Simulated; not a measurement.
# Cd8SiTe8HCl3: the cost of one run

Computed with an electronic-structure code (DFT PBE+D3(BJ), scalar-relativistic, plane waves, PAW, unless a step's input says otherwise).

The COD entry's cell or inner coordinates are ideal or old and differ from later refinements, so a difference from it is no clean test against experiment.

2 further runs of the same task are left out: 2 set aside as unsound or not needed.

### 1 The system as given

Symmetry: P3m1, No. 156, trigonal system. The conventional cell has a = 4.608 Å, b = 4.608 Å, c = 20.703 Å, α = 90.00°, β = 90.00°, γ = 120.00°. Te (site symmetry 3m) has 3 Cd at 2.82 Å as nearest neighbours. Cd (site symmetry 3m) has 4 Te at 2.82 to 3.04 Å as nearest neighbours. Te (site symmetry 3m) is surrounded by 4 Cd at 2.71 to 3.04 Å. Around Cd (site symmetry 3m) lie 3 Te at 2.71 Å.

As a file:

```xyz
16
Lattice="9.2159 0.0000 0.0000 -4.6079 7.9812 0.0000 0.0000 0.0000 20.7030" Properties=species:S:1:pos:R:3 pbc="T T T"
Te    4.6079    0.0000    8.0000
Te    2.3040    3.9906    8.0000
Te    0.0000    0.0000    8.0000
Te   -2.3040    3.9906    8.0000
Cd   -2.3040    6.6510    8.9406
Cd    0.0000    2.6604    8.9406
Cd    2.3040    6.6510    8.9406
Cd    4.6079    2.6604    8.9406
Te    2.3040    6.6510   11.9757
Te    4.6079    2.6604   11.9757
Te   -2.3040    6.6510   11.9757
Te    0.0000    2.6604   11.9757
Cd    0.0000    5.3208   12.4794
Cd    2.3040    1.3302   12.4794
Cd    4.6079    5.3208   12.4794
Cd    6.9119    1.3302   12.4794
```

Miller indices refer to the conventional cell of the relaxed bulk, F-43m (No. 216): a = 6.517 Å, b = 6.517 Å, c = 6.517 Å, α = 90.00°, β = 90.00°, γ = 90.00°.

It is a (111) slab, 4.7 Å thick as cut, with 16 Å of vacuum, in a 2×2 surface cell; its outer planes are Cd (top) and Te (bottom). An earlier relaxation, lower half held, gave -121882.4377 eV, work function 3.25 eV (top face), 5.66 eV (bottom face), dipole along +c 0.981 e·Å per cell.

### 2 SiHCl3, flat, over a bridge (Cd-Te) site

File input.yaml:

```yaml
crystal:
  lattice:
    - [9.2158675514, 0.0, 0.0]
    - [-4.6079337757, 7.9811754174, 0.0]
    - [0.0, 0.0, 24.8714527162]
  atoms:
    - { symbol: Te, position: [0.5, 0.0, 0.3216539095] }
    - { symbol: Te, position: [0.5, 0.5, 0.3216539095] }
    - { symbol: Te, position: [0.0, 0.0, 0.3216539095] }
    - { symbol: Te, position: [0.0, 0.5, 0.3216539095] }
    - { symbol: Cd, position: [0.1666666667, 0.8333333333, 0.3594719876] }
    - { symbol: Cd, position: [0.1666666667, 0.3333333333, 0.3594719876] }
    - { symbol: Cd, position: [0.6666666667, 0.8333333333, 0.3594719876] }
    - { symbol: Cd, position: [0.6666666667, 0.3333333333, 0.3594719876] }
    - { symbol: Te, position: [0.6666666667, 0.8333333333, 0.4815019007] }
    - { symbol: Te, position: [0.6666666667, 0.3333333333, 0.4815019007] }
    - { symbol: Te, position: [0.1666666667, 0.8333333333, 0.4815019007] }
    - { symbol: Te, position: [0.1666666667, 0.3333333333, 0.4815019007] }
    - { symbol: Cd, position: [0.3333333333, 0.6666666667, 0.5017543349] }
    - { symbol: Cd, position: [0.3333333333, 0.1666666667, 0.5017543349] }
    - { symbol: Cd, position: [0.8333333333, 0.6666666667, 0.5017543349] }
    - { symbol: Cd, position: [0.8333333333, 0.1666666667, 0.5017543349] }
    - { symbol: Cl, position: [0.1801201555, 0.0095822428, 0.6701602598] }
    - { symbol: Si, position: [0.25, 0.25, 0.6420959562] }
    - { symbol: Cl, position: [0.0794659312, 0.3198848389, 0.6701602598] }
    - { symbol: Cl, position: [0.4904221942, 0.4205289156, 0.6701602598] }
    - { symbol: H, position: [0.25, 0.25, 0.582971947] }
basis:
  ecutwfc: 420
kpoints:
  mp_grid: { grid: [2, 2, 1] }
hamiltonian:
  xc: pbe
  dispersion: d3bj
scf:
  occupations: { method: gaussian, width: 0.05 }
output:
  forces: true
  eigenvalues: true
  write_density: true
  write_potential: true
  elf: true
  volumetric_format: npy
relax:
  adjacent_minimum: "off"
  f_tol: 0.04
  max_steps: 100
  constraints: [{ sites: [0, 1, 2, 3, 4, 5, 6, 7] }]
efield:
  axis: 3
  dipole_correction: true
  ramp_width: 0.04
```

Started as:

```bash
dft run input.yaml --threads 4 --pin off --max-ram 10240MiB --backend cpu --events-out ev --progress --plain --runs-dir out
```

**Question.** How long does this run take on 4 threads of Intel Xeon Platinum 8375C at 2.90GHz (Ice Lake), shared host, and how much memory does it need?

About 12 min, with a peak of 5.8 GiB.
